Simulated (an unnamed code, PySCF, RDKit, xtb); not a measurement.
# Isomers of C5H7ClOS, a sample narrowed down

A sample of isomers of C5H7ClOS is drawn. Aim: find which of them has the lowest free energy at 298.15 K, then its properties. The sample is small against all isomers, and the most stable one of this formula need not be in it.

Plan: many cheap relaxations first (GFN2-xTB), then density-functional screening, relaxation at B3LYP-D3(BJ)/def2-SVP, vibrations (at GFN2-xTB) and a final energy. The numbers are computed, not measured.

## 1. Possible bonding patterns

Isomers were taken from a list of plausible structures; this is a sample, not all of them. That gives 14 candidates.

| label | SMILES | spin |
| --- | --- | --- |
| c198 | C=C/C(Cl)=C\[S@](C)=O | singlet |
| c205 | C[S@](=O)CC#CCCl | singlet |
| c500 | C=C[C@H](Cl)C(=S)OC | singlet |
| c556 | O=[S@@]1C=C(Cl)CCC1 | singlet |
| c706 | C[C@H](C=O)C(=S)CCl | singlet |
| c721 | CCCOC(Cl)=C=S | singlet |
| c731 | C[C@@H]1C=C(Cl)[S@](=O)C1 | singlet |
| c744 | C=CCOC(=S)CCl | singlet |
| c754 | S=C=COCCCCl | singlet |
| c769 | CS/C(Cl)=C(/C)C=O | singlet |
| c773 | C[C@H](Cl)COC=C=S | singlet |
| c780 | CC(C)SC(Cl)=C=O | singlet |
| c920 | O=[S@@]1CCC=C1CCl | singlet |
| c946 | CC1=C(Cl)CC[S@@]1=O | singlet |

Candidates are built by distance geometry, with a force field where one applies, in up to four conformers (letters a to d).

## 2. Cheap relaxation of all starts

All 42 starts are relaxed the same way. One of them, c780c (taken from a list of plausible isomers, embedded by distance geometry and MMFF94), in full:

Contents of start.xyz:

```xyz
15
c780c
C     -0.838657    -1.081919    -1.480960
C     -0.088076    -0.203830    -0.479030
C     -1.003400     0.523428     0.501636
C      0.313504    -2.332586     1.235947
C     -0.075455    -2.178645     2.498601
Cl     0.252549    -3.954019     0.621835
O     -0.381059    -2.023964     3.566910
S      1.193234    -1.108771     0.446641
H     -1.483946    -1.779459    -0.953829
H     -1.507001    -0.454823    -2.091063
H     -0.164568    -1.569097    -2.163924
H      0.498176     0.587359    -1.004520
H     -1.627132    -0.145509     1.053101
H     -0.475136     1.184070     1.221249
H     -1.664914     1.198371    -0.080215
```

Started as:

```sh
xtb start.xyz --gfn 2 --opt
```

The program printed (excerpt; [...] marks lines left out):

```text
* xtb version 6.7.1
[...]
          :  # basis functions                  51          :
[...]
          :  # electrons                        46          :
[...]
          :  Hamiltonian                  GFN2-xTB          :
[...]
          :  net charge                          0          :
          :  unpaired electrons                  0          :
[...]
   *** convergence criteria satisfied after 15 iterations ***
[...]
   *** GEOMETRY OPTIMIZATION CONVERGED AFTER 16 ITERATIONS ***
[...]
   *** convergence criteria satisfied after 3 iterations ***
[...]
         ::                     SUMMARY                     ::
         :::::::::::::::::::::::::::::::::::::::::::::::::::::
         :: total energy             -26.094746569478 Eh    ::
         :: gradient norm              0.000555845905 Eh/a0 ::
         :: HOMO-LUMO gap              2.631099348860 eV    ::
         ::.................................................::
         :: SCC energy               -26.377492599116 Eh    ::
         :: -> isotropic ES            0.017827390067 Eh    ::
         :: -> anisotropic ES          0.001415498904 Eh    ::
         :: -> anisotropic XC          0.010180824294 Eh    ::
         :: -> dispersion             -0.013440588744 Eh    ::
         :: repulsion energy           0.282746029638 Eh    ::
         :: add. restraining           0.000000000000 Eh    ::
         :: total charge              -0.000000000000 e     ::
         :::::::::::::::::::::::::::::::::::::::::::::::::::::
[...]
        23        2.0000           -0.3916284             -10.6568 (HOMO)
        24                         -0.2949373              -8.0257 (LUMO)
[...]
          | TOTAL ENERGY              -26.094746569478 Eh   |
          | GRADIENT NORM               0.000555845905 Eh/α |
          | HOMO-LUMO GAP               2.631099348860 eV   |
           -------------------------------------------------
[...]
```

## 3. What the search left

42 of the 42 relaxations converged. 42 distinct structures remain, the lowest 22 here:

| label | start | SMILES after | spin | energy (kcal/mol) |
| --- | --- | --- | --- | --- |
| c946a | drawn | CC1=C(Cl)CC[S@@]1=O | singlet | 0.0 |
| c556b | drawn | O=[S@@]1C=C(Cl)CCC1 | singlet | 3.6 |
| c556a | drawn | O=[S@@]1C=C(Cl)CCC1 | singlet | 4.0 |
| c731a | drawn | C[C@@H]1C=C(Cl)[S@](=O)C1 | singlet | 5.0 |
| c731b | drawn | C[C@@H]1C=C(Cl)[S@](=O)C1 | singlet | 6.2 |
| c769b | drawn | CS/C(Cl)=C(/C)C=O | singlet | 7.3 |
| c920a | drawn | O=[S@@]1CCC=C1CCl | singlet | 7.5 |
| c920b | drawn | O=[S@@]1CCC=C1CCl | singlet | 7.9 |
| c780c | drawn | CC(C)SC(Cl)=C=O | singlet | 10.2 |
| c769a | drawn | CS/C(Cl)=C(/C)C=O | singlet | 10.3 |
| c780b | drawn | CC(C)SC(Cl)=C=O | singlet | 11.3 |
| c780a | drawn | CC(C)SC(Cl)=C=O | singlet | 11.6 |
| c500b | drawn | C=C[C@H](Cl)C(=S)OC | singlet | 11.7 |
| c706b | drawn | C[C@H](C=O)C(=S)CCl | singlet | 12.2 |
| c500d | drawn | C=C[C@H](Cl)C(=S)OC | singlet | 12.6 |
| c706d | drawn | C[C@H](C=O)C(=S)CCl | singlet | 13.3 |
| c706a | drawn | C[C@H](C=O)C(=S)CCl | singlet | 14.3 |
| c744c | drawn | C=CCOC(=S)CCl | singlet | 14.5 |
| c744d | drawn | C=CCOC(=S)CCl | singlet | 14.5 |
| c706c | drawn | C[C@H](C=O)C(=S)CCl | singlet | 15.1 |
| c500a | drawn | C=C[C@H](Cl)C(=S)OC | singlet | 16.9 |
| c500c | drawn | C=C[C@H](Cl)C(=S)OC | singlet | 17.5 |

## 4. Single points on the low minima

A choice of the minima (the low ones first, few conformers of a pattern, up to a cap) and the lowest that fell apart get a single point at r2SCAN-D4/def2-SVP on the tight-binding geometry, and one at HF/STO-3G for comparison. The lowest singlets are also tried as triplets at the same geometry (label ending in t). Within 30 kcal/mol but not screened, among others: c780a, c706a, c744d, c706c, c500a, c500c, c744a, c744b, c721b, c721c and 10 more. The first, c946a:

Contents of input.yaml:

```yaml
crystal:
  periodic: [false, false, false]
  atoms:
    - {symbol: C, position_ang: [-2.481642, 0.199440, 1.668669]}
    - {symbol: C, position_ang: [-1.134318, -0.047972, 1.105841]}
    - {symbol: C, position_ang: [-0.479621, 0.564220, 0.133715]}
    - {symbol: C, position_ang: [0.891907, 0.070382, -0.220742]}
    - {symbol: C, position_ang: [1.017540, -1.316660, 0.391889]}
    - {symbol: Cl, position_ang: [-1.085676, 1.929340, -0.740199]}
    - {symbol: O, position_ang: [-0.930904, -2.632863, 1.680621]}
    - {symbol: S, position_ang: [-0.150474, -1.407656, 1.842417]}
    - {symbol: H, position_ang: [-3.046437, 0.888897, 1.046024]}
    - {symbol: H, position_ang: [-2.401582, 0.611790, 2.674212]}
    - {symbol: H, position_ang: [-3.014323, -0.748363, 1.737993]}
    - {symbol: H, position_ang: [1.641067, 0.752208, 0.191406]}
    - {symbol: H, position_ang: [1.025809, 0.049532, -1.304326]}
    - {symbol: H, position_ang: [2.022606, -1.539686, 0.740072]}
    - {symbol: H, position_ang: [0.686664, -2.098933, -0.288535]}
basis:
  gaussian: {orbitals: def2-SVP}
hamiltonian: {xc: r2scan, dispersion: d4}
scf: {lower_state_search: "off"}
```

Started as:

```sh
dft run input.yaml --threads 4 --pin off --max-ram 7830MiB --events-out events.jsonl --progress --plain --runs-dir runs
```

The program printed (excerpt; [...] marks lines left out):

```text
Warning: RAYON_NUM_THREADS=4 ignored (pool sized by the plan → 4); use --threads N
Functional definition: r2SCAN
  name "r2SCAN"
[...]
1739 factors; their error is unknown
[...]
mean field -30684.06636681 eV, -1127.6186405730 hartree, gradient 6.7e-6 eV, S^2 0.000000; 0 other end points of the search recorded, 0 dependent functions left out
reference -30684.06637652 eV, -1127.6186409300 hartree; 39, 39 occupied and 116, 116 virtual orbitals, 1739 factors
Total energy: -30684.19159100 eV, -1127.6232424773 hartree
Checks for a lower state left out: stability, starts, cluster_reference, orbital_swaps, neighbouring_geometries, increment
```

Wall time 2.7 s (4 threads of Arm Neoverse V1, shared host); peak memory 0.22 GiB.

Relative energies in kcal/mol, each column from its lowest structure that stays in one piece:

| label | SMILES | spin | GFN2-xTB | HF/STO-3G | r2SCAN-D4/def2-SVP |
| --- | --- | --- | --- | --- | --- |
| c769a | CS/C(Cl)=C(/C)C=O | singlet | 10.3 | 0.0 | 0.0 |
| c769b | CS/C(Cl)=C(/C)C=O | singlet | 7.3 | 7.6 | 1.4 |
| c706b | C[C@H](C=O)C(=S)CCl | singlet | 12.2 | 8.2 | 2.2 |
| c706d | C[C@H](C=O)C(=S)CCl | singlet | 13.3 | 8.6 | 3.0 |
| c780c | CC(C)SC(Cl)=C=O | singlet | 10.2 | 3.8 | 6.8 |
| c780b | CC(C)SC(Cl)=C=O | singlet | 11.3 | 2.9 | 7.1 |
| c500b | C=C[C@H](Cl)C(=S)OC | singlet | 11.7 | 14.8 | 10.2 |
| c500d | C=C[C@H](Cl)C(=S)OC | singlet | 12.6 | 17.0 | 10.9 |
| c744c | C=CCOC(=S)CCl | singlet | 14.5 | 14.9 | 11.2 |
| c946a | CC1=C(Cl)CC[S@@]1=O | singlet | 0.0 | 75.8 | 22.1 |
| c556b | O=[S@@]1C=C(Cl)CCC1 | singlet | 3.6 | 80.7 | 25.3 |
| c556a | O=[S@@]1C=C(Cl)CCC1 | singlet | 4.0 | 82.1 | 27.5 |
| c920b | O=[S@@]1CCC=C1CCl | singlet | 7.9 | 80.5 | 28.9 |
| c920a | O=[S@@]1CCC=C1CCl | singlet | 7.5 | 80.9 | 29.2 |
| c731a | C[C@@H]1C=C(Cl)[S@](=O)C1 | singlet | 5.0 | 83.8 | 30.2 |
| c731b | C[C@@H]1C=C(Cl)[S@](=O)C1 | singlet | 6.2 | 83.3 | 31.6 |
| c706bt | C[C@H](C=O)C(=S)CCl | triplet | – | – | 47.3 |
| c769at | CS/C(Cl)=C(/C)C=O | triplet | – | – | 60.6 |

Measured from c769a, GFN2-xTB misplaces c731b by 36 kcal/mol against r2SCAN-D4/def2-SVP, so minima dropped on its energies alone could hide the lowest isomer.

## 5. Third filter: density-functional geometries

5 candidates are relaxed at B3LYP-D3(BJ)/def2-SVP (chosen among the lowest in one piece, one conformer a pattern). The first, c769a:

Contents of input.yaml:

```yaml
crystal:
  periodic: [false, false, false]
  atoms:
    - symbol: C
      position_ang: [-2.876760, 0.941809, 2.278534]
    - symbol: C
      position_ang: [-0.249251, 1.242477, 1.359239]
    - symbol: C
      position_ang: [0.829777, 1.340424, 0.549495]
    - symbol: C
      position_ang: [2.205542, 1.613863, 1.078205]
    - symbol: C
      position_ang: [0.681273, 1.183144, -0.890048]
    - symbol: Cl
      position_ang: [-0.050931, 1.440321, 3.057997]
    - symbol: O
      position_ang: [1.580336, 1.261013, -1.692232]
    - symbol: S
      position_ang: [-1.868017, 0.913258, 0.768635]
    - symbol: H
      position_ang: [-3.890338, 0.735644, 1.948744]
    - symbol: H
      position_ang: [-2.824136, 1.923195, 2.738570]
    - symbol: H
      position_ang: [-2.541399, 0.169769, 2.963538]
    - symbol: H
      position_ang: [2.235186, 2.557073, 1.622900]
    - symbol: H
      position_ang: [2.891500, 1.666548, 0.235700]
    - symbol: H
      position_ang: [2.528761, 0.820991, 1.752552]
    - symbol: H
      position_ang: [-0.358657, 0.980456, -1.211506]
basis:
  gaussian:
    orbitals: def2-SVP
hamiltonian:
  xc: {name: B3LYP}
  dispersion: d3bj
scf:
  lower_state_search: "off"
relax:
  f_tol: 0.006
```

Started as:

```sh
dft run input.yaml --threads 4 --pin off --max-ram 7830MiB --events-out events.jsonl --progress --plain --runs-dir runs
```

The program printed (excerpt; [...] marks lines left out):

```text
Warning: RAYON_NUM_THREADS=4 ignored (pool sized by the plan → 4); use --threads N
[...]
Functional definition: B3LYP
  name "B3LYP"
[...]
1710 factors; integrals over basis functions are off by at most 3.3e-4 eV
[...]
mean field -30691.43126671 eV, -1127.8892956521 hartree, gradient 1.9e-6 eV, S^2 0.000000; 0 other end points of the search recorded, 0 dependent functions left out
[...]
Atom 11 at     2.241645     2.571317     1.601341 Å, force     0.000673     0.000764    -0.001601 eV/Å
Atom 12 at     2.865680     1.691183     0.176890 Å, force     0.000243    -0.000572    -0.000143 eV/Å
Atom 13 at     2.635952     0.850376     1.749382 Å, force    -0.000721     0.000767     0.000600 eV/Å
Atom 14 at    -0.537967     1.230467    -1.099475 Å, force    -0.001857     0.000046     0.001794 eV/Å
Dipole moment:    -0.512404     0.038746     0.538178 e Å
Checks for a lower state left out: stability, starts, cluster_reference, orbital_swaps, neighbouring_geometries, increment
```

It took 64 s on 4 threads of Arm Neoverse V1, shared host; peak memory 0.44 GiB.

Energy change by step (eV): 0.0000, -0.0481, -0.0547, -0.0563, -0.0575, -0.0581, -0.0632, -0.0671, -0.0718, -0.0772, -0.0903, -0.0947, -0.0647, -0.1143, -0.1156, -0.1172, -0.1181, -0.1182, -0.1183, -0.1184.

After the run. Bond lengths: C2–C3 1.359 Å, C3–C4 1.503 Å, C3–C5 1.486 Å, C2–Cl6 1.758 Å, C5–O7 1.212 Å, C1–S8 1.824 Å, C2–S8 1.762 Å, C1–H9 1.099 Å, C1–H10 1.099 Å, C1–H11 1.097 Å, C4–H12 1.103 Å, C4–H13 1.098 Å, C4–H14 1.100 Å, C5–H15 1.114 Å. Some angles: C2–C3–C4 123.2°, C2–C3–C5 119.9°, C4–C3–C5 116.9°, C3–C2–Cl6 119.0°, C3–C2–S8 124.4°, Cl6–C2–S8 116.3°, C3–C5–O7 123.3°, C1–S8–C2 102.3°, C3–C4–H12 111.0°, C3–C4–H13 109.0°.

## 6. The relaxed candidates

| label | spin | r2SCAN-D4/def2-SVP (kcal/mol) | B3LYP-D3(BJ)/def2-SVP, relaxed (kcal/mol) | time |
| --- | --- | --- | --- | --- |
| c769a | singlet | 0.0 | 0.0 | 64 s |
| c706b | singlet | 2.2 | 1.8 | 94 s |
| c780c | singlet | 6.8 | 6.8 | 45 s |
| c500b | singlet | 10.2 | 9.7 | 42 s |
| c744c | singlet | 11.2 | 10.8 | 58 s |

c769a: Bond lengths: C2–C3 1.359 Å, C3–C4 1.503 Å, C3–C5 1.486 Å, C2–Cl6 1.758 Å, C5–O7 1.212 Å, C1–S8 1.824 Å, C2–S8 1.762 Å, C1–H9 1.099 Å, C1–H10 1.099 Å, C1–H11 1.097 Å, C4–H12 1.103 Å, C4–H13 1.098 Å, C4–H14 1.100 Å, C5–H15 1.114 Å. Some angles: C2–C3–C4 123.2°, C2–C3–C5 119.9°, C4–C3–C5 116.9°, C3–C2–Cl6 119.0°, C3–C2–S8 124.4°, Cl6–C2–S8 116.3°, C3–C5–O7 123.3°, C1–S8–C2 102.3°, C3–C4–H12 111.0°, C3–C4–H13 109.0°.

c706b: Bond lengths: C1–C2 1.531 Å, C2–C3 1.533 Å, C2–C4 1.511 Å, C4–C5 1.508 Å, C5–Cl6 1.815 Å, C3–O7 1.202 Å, C4–S8 1.630 Å, C1–H9 1.101 Å, C1–H10 1.099 Å, C1–H11 1.098 Å, C2–H12 1.108 Å, C3–H13 1.122 Å, C5–H14 1.095 Å, C5–H15 1.100 Å. Some angles: C1–C2–C3 109.8°, C1–C2–C4 115.8°, C3–C2–C4 111.9°, C2–C3–O7 126.6°, C2–C4–C5 117.1°, C2–C4–S8 123.7°, C5–C4–S8 119.0°, C4–C5–Cl6 114.1°, C1–C2–H12 108.8°, C3–C2–H12 103.2°.

c780c: Bond lengths: C1–C2 1.526 Å, C2–C3 1.523 Å, C4–C5 1.329 Å, C4–Cl6 1.768 Å, C5–O7 1.163 Å, C2–S8 1.863 Å, C4–S8 1.744 Å, C1–H9 1.100 Å, C1–H10 1.103 Å, C1–H11 1.100 Å, C2–H12 1.104 Å, C3–H13 1.102 Å, C3–H14 1.100 Å, C3–H15 1.102 Å. Some angles: C1–C2–C3 113.1°, C1–C2–S8 111.7°, C3–C2–S8 111.7°, C4–C5–O7 178.5°, C5–C4–Cl6 118.3°, C5–C4–S8 117.0°, Cl6–C4–S8 124.7°, C2–S8–C4 103.4°, C1–C2–H12 109.6°, C3–C2–H12 109.5°.

c500b: Bond lengths: C1–C2 1.335 Å, C2–C3 1.490 Å, C3–C4 1.519 Å, C3–Cl6 1.841 Å, C4–O7 1.328 Å, C5–O7 1.426 Å, C4–S8 1.638 Å, C1–H9 1.095 Å, C1–H10 1.093 Å, C2–H11 1.093 Å, C3–H12 1.098 Å, C5–H13 1.097 Å, C5–H14 1.100 Å, C5–H15 1.100 Å. Some angles: C1–C2–C3 122.9°, C2–C3–C4 115.4°, C2–C3–Cl6 109.6°, C4–C3–Cl6 106.0°, C3–C4–O7 109.1°, C3–C4–S8 125.0°, O7–C4–S8 125.8°, C4–O7–C5 119.4°, C1–C2–H11 121.6°, C3–C2–H11 115.5°. A long bond or contact: C2–S8 3.157 Å.

## 7. Harmonic analysis of the finalists

The lowest few in one piece go on as finalists. In this search the thermal terms come from GFN2-xTB at its own nearest minimum. The first, c769a:

Contents of start.xyz:

```xyz
15
c769a
C     -2.866168     1.035289     2.134670
C     -0.149723     0.893564     1.499821
C      0.831353     1.255067     0.631355
C      2.225960     1.607988     1.065069
C      0.533419     1.356223    -0.820733
Cl     0.172709     0.964251     3.226657
O      1.378862     1.587213    -1.658352
S     -1.693034     0.190633     1.022763
H     -3.849894     0.601562     1.907972
H     -2.886018     2.116217     1.939533
H     -2.609887     0.838634     3.183429
H      2.241645     2.571317     1.601341
H      2.865680     1.691183     0.176890
H      2.635952     0.850376     1.749382
H     -0.537967     1.230467    -1.099475
```

Started as:

```sh
xtb start.xyz --gfn 2 --ohess tight
```

The program printed (excerpt; [...] marks lines left out):

```text
[...]
         ::                     SUMMARY                     ::
         :::::::::::::::::::::::::::::::::::::::::::::::::::::
         :: total energy             -26.094625985171 Eh    ::
         :: gradient norm              0.000206201163 Eh/a0 ::
         :: HOMO-LUMO gap              2.489722983784 eV    ::
         ::.................................................::
         :: SCC energy               -26.356168571318 Eh    ::
         :: -> isotropic ES            0.026681768135 Eh    ::
         :: -> anisotropic ES          0.001462831872 Eh    ::
         :: -> anisotropic XC          0.008880773393 Eh    ::
         :: -> dispersion             -0.012776240391 Eh    ::
         :: repulsion energy           0.261542586148 Eh    ::
         :: add. restraining           0.000000000000 Eh    ::
         :: total charge               0.000000000000 e     ::
         :::::::::::::::::::::::::::::::::::::::::::::::::::::
[...]
          | TOTAL ENERGY              -26.094625985234 Eh   |
          | TOTAL ENTHALPY            -25.977217899419 Eh   |
          | TOTAL FREE ENERGY         -26.024498449686 Eh   |
          | GRADIENT NORM               0.000205546802 Eh/α |
[...]
```

## 8. Thermal terms of the finalists

As xtb prints them, at 298.15 K, with its own treatment of low modes:

| label | SMILES | spin | lowest mode (cm⁻¹) | zero-point (kcal/mol) | G − E (kcal/mol) |
| --- | --- | --- | --- | --- | --- |
| c769a | CS/C(Cl)=C(/C)C=O | singlet | 37 | 66.6 | 44.0 |
| c706b | C[C@H](C=O)C(=S)CCl | singlet | 38 | 67.7 | 45.1 |
| c780c | CC(C)SC(Cl)=C=O | singlet | 31 | 67.7 | 44.9 |
| c500b | C=C[C@H](Cl)C(=S)OC | singlet | 28 | 67.6 | 45.1 |
| c744c | C=CCOC(=S)CCl | singlet | 25 | 67.6 | 44.7 |

## 9. Energies at the top level

Single points at CCSD(T)/def2-SVP + MP2/def2-TZVPP - MP2/def2-SVP on the refined geometries decide the order.

c769a, CCSD(T)/def2-SVP:

Contents of input.yaml:

```yaml
crystal:
  periodic: [false, false, false]
  atoms:
    - {symbol: C, position_ang: [-2.866168, 1.035289, 2.134670]}
    - {symbol: C, position_ang: [-0.149723, 0.893564, 1.499821]}
    - {symbol: C, position_ang: [0.831353, 1.255067, 0.631355]}
    - {symbol: C, position_ang: [2.225960, 1.607988, 1.065069]}
    - {symbol: C, position_ang: [0.533419, 1.356223, -0.820733]}
    - {symbol: Cl, position_ang: [0.172709, 0.964251, 3.226657]}
    - {symbol: O, position_ang: [1.378862, 1.587213, -1.658352]}
    - {symbol: S, position_ang: [-1.693034, 0.190633, 1.022763]}
    - {symbol: H, position_ang: [-3.849894, 0.601562, 1.907972]}
    - {symbol: H, position_ang: [-2.886018, 2.116217, 1.939533]}
    - {symbol: H, position_ang: [-2.609887, 0.838634, 3.183429]}
    - {symbol: H, position_ang: [2.241645, 2.571317, 1.601341]}
    - {symbol: H, position_ang: [2.865680, 1.691183, 0.176890]}
    - {symbol: H, position_ang: [2.635952, 0.850376, 1.749382]}
    - {symbol: H, position_ang: [-0.537967, 1.230467, -1.099475]}
basis:
  gaussian: {orbitals: def2-SVP}
correlation: {method: ccsd_t, frozen_orbitals: {S: 5, H: 0, O: 1, C: 1, Cl: 5}}
```

Started as:

```sh
dft run input.yaml --threads 4 --pin off --max-ram 7830MiB --events-out events.jsonl --progress --plain --runs-dir runs
```

The program printed (excerpt; [...] marks lines left out):

```text
Warning: RAYON_NUM_THREADS=4 ignored (pool sized by the plan → 4); use --threads N
Functional definition: HF
  name "HF"
[...]
1542 factors; integrals over basis functions are off by at most 1.5e-3 eV
[...]
mean field -30607.20566165 eV, -1124.7940617566 hartree, gradient 5.3e-6 eV, S^2 0.000000; 0 other end points of the search recorded, 0 dependent functions left out; unrestricted orbitals would lower it
16 core orbitals not correlated: weight in the atoms' cores, before any rotation towards them, 1.000 or more for the frozen orbitals, at most 0.000 for the correlated occupied ones
reference -30607.20566165 eV, -1124.7940617566 hartree; 23, 23 occupied and 116, 116 virtual orbitals, 1542 factors
second order -30.75846912 eV of doubles, -0.00000000 eV of singles
cycle   1  -31.45054133 eV  change   -6.9e-1 eV  update   1.4e-1
[...]
cycle  11  -32.55447241 eV  change    4.7e-5 eV  update   3.5e-5
perturbative correction -1.19192874 eV, -0.0438025733 hartree
Total energy: -30640.95206280 eV, -1126.0342191246 hartree
```

Wall time 54 s (4 threads of Arm Neoverse V1, shared host); peak memory 1.5 GiB.

## 10. c769a at MP2/def2-TZVPP

input.yaml, as its differences from that of step 9:

```diff
@@ -1 +1,4 @@
+basis:
+  gaussian:
+    orbitals: def2-TZVPP
 crystal:
@@ -18,4 +21,4 @@
     - {symbol: H, position_ang: [-0.537967, 1.230467, -1.099475]}
-basis:
-  gaussian: {orbitals: def2-SVP}
-correlation: {method: ccsd_t, frozen_orbitals: {S: 5, H: 0, O: 1, C: 1, Cl: 5}}
+correlation:
+  method: mp2
+  frozen_orbitals: {S: 5, H: 0, O: 1, C: 1, Cl: 5}
```

Started as:

```sh
dft run input.yaml --threads 4 --pin off --max-ram 7830MiB --events-out events.jsonl --progress --plain --runs-dir runs
```

The program printed (excerpt; [...] marks lines left out):

```text
Warning: RAYON_NUM_THREADS=4 ignored (pool sized by the plan → 4); use --threads N
[... 2 set-up lines as earlier in the session ...]
[...]
2203 factors; integrals over basis functions are off by at most 1.2e-3 eV
[...]
mean field -30623.62923039 eV, -1125.3976167754 hartree, gradient 2.7e-6 eV, S^2 0.000000; 0 other end points of the search recorded, 0 dependent functions left out; unrestricted orbitals would lower it
16 core orbitals not correlated: weight in the atoms' cores, before any rotation towards them, 1.000 or more for the frozen orbitals, at most 0.000 for the correlated occupied ones
reference -30623.62923039 eV, -1125.3976167754 hartree; 23, 23 occupied and 329, 329 virtual orbitals, 2203 factors
second order -38.72254626 eV of doubles, -0.00000000 eV of singles
Total energy: -30662.35177665 eV, -1126.8206441033 hartree
```

Wall time 19 s (4 threads of Arm Neoverse V1, shared host); peak memory 1.4 GiB.

(Continued in part 2 of 2.)
